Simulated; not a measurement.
CH₇AlBGeN, SMILES B[CH]1[AlH][GeH]1[NH2], energies of removing a hydrogen

With the program's Python interface.

Typed at the interpreter:
```pycon
>>> import dft as az
>>> def total_energy(molecule, charge=0, unpaired=0):
...     calc = (
...         molecule.calculation()
...         .basis(gaussian="def2-SVPD")
...         .functional("r2scan", dispersion="d3bj")
...     )
...     if charge:
...         calc = calc.charge(charge)
...     if unpaired:
...         calc = calc.spin("collinear", total=unpaired)
...     report = calc.run(threads=1, backend="cpu").report
...     if report["published_state_doubts"]:
...         print("  doubts:", report["published_state_doubts"])
...     return report["free_energy_ev"]
...
>>> def without(molecule, index):
...     rest = az.Crystal.molecule()
...     for i, site in enumerate(molecule.cartesian_sites):
...         if i != index:
...             rest = rest.atom(site.symbol, site.position_ang)
...     return rest
...
>>> geometry_ang = [
...     ("B", (-1.2396, 0.2769, 1.5536)),
...     ("C", (-0.8453, -0.2116, 0.1121)),
...     ("Al", (-0.1222, -1.9996, 0.1477)),
...     ("Ge", (1.0981, 0.1947, -0.2803)),
...     ("N", (1.2253, 0.5435, -2.111)),
...     ("H", (-0.5301, 0.9155, 2.239)),
...     ("H", (-2.3109, 0.0033, 1.9818)),
...     ("H", (-1.4853, 0.0595, -0.7316)),
...     ("H", (-0.0255, -3.4088, 0.9223)),
...     ("H", (1.496, 1.3197, 0.6936)),
...     ("H", (0.5921, 1.3636, -2.2836)),
...     ("H", (2.2245, 0.8882, -2.2094)),
... ]
>>> molecule = az.Crystal.molecule()
>>> for symbol, xyz in geometry_ang:
...     molecule = molecule.atom(symbol, xyz)
...
>>> whole = total_energy(molecule, 0)
DeckWarning: the engine holds no damping parameters fitted to this dispersion correction and functional, so the run takes those fitted to r2scan beside the three-body term, which d3bj leaves out (hamiltonian.dispersion, under Limitations)
>>> hydrogen = total_energy(az.Crystal.molecule().atom("H", (0, 0, 0)), 0, 1)
>>> print(f"E(molecule) = {whole:.5f} eV, E(H) = {hydrogen:.5f} eV")
E(molecule) = -66416.08400 eV, E(H) = -13.58417 eV
>>> for index in [6, 7, 8]:
...     radical = total_energy(without(molecule, index), 0, 1)
...     print(f"H{index}: homolysis {96.485332 * (radical + hydrogen - whole):.1f} kJ/mol")
...     anion = total_energy(without(molecule, index), -1)
...     print(f"H{index}: loss of a proton {96.485332 * (anion - whole):.1f} kJ/mol")
...
H6: homolysis 423.1 kJ/mol
H6: loss of a proton 1687.6 kJ/mol
H7: homolysis 351.4 kJ/mol
H7: loss of a proton 1470.5 kJ/mol
H8: homolysis 267.2 kJ/mol
H8: loss of a proton 1421.9 kJ/mol
```

The settings weren't tested for convergence. Warnings are shown shortened and without file and line. The geometry is a force-field or estimated start, not a minimum of this method, and the basis set is short of its limit. All parts are taken at fixed geometry, without zero-point energy. The expectation value of S² is noticeably off S(S+1) in at least one run, so that state is spin-contaminated. A dispersion term here runs with damping parameters fitted for another variant or functional. The whole script took 4.1 min on 1 thread of Arm Neoverse V2 (shared host), peak memory 0.68 GiB.
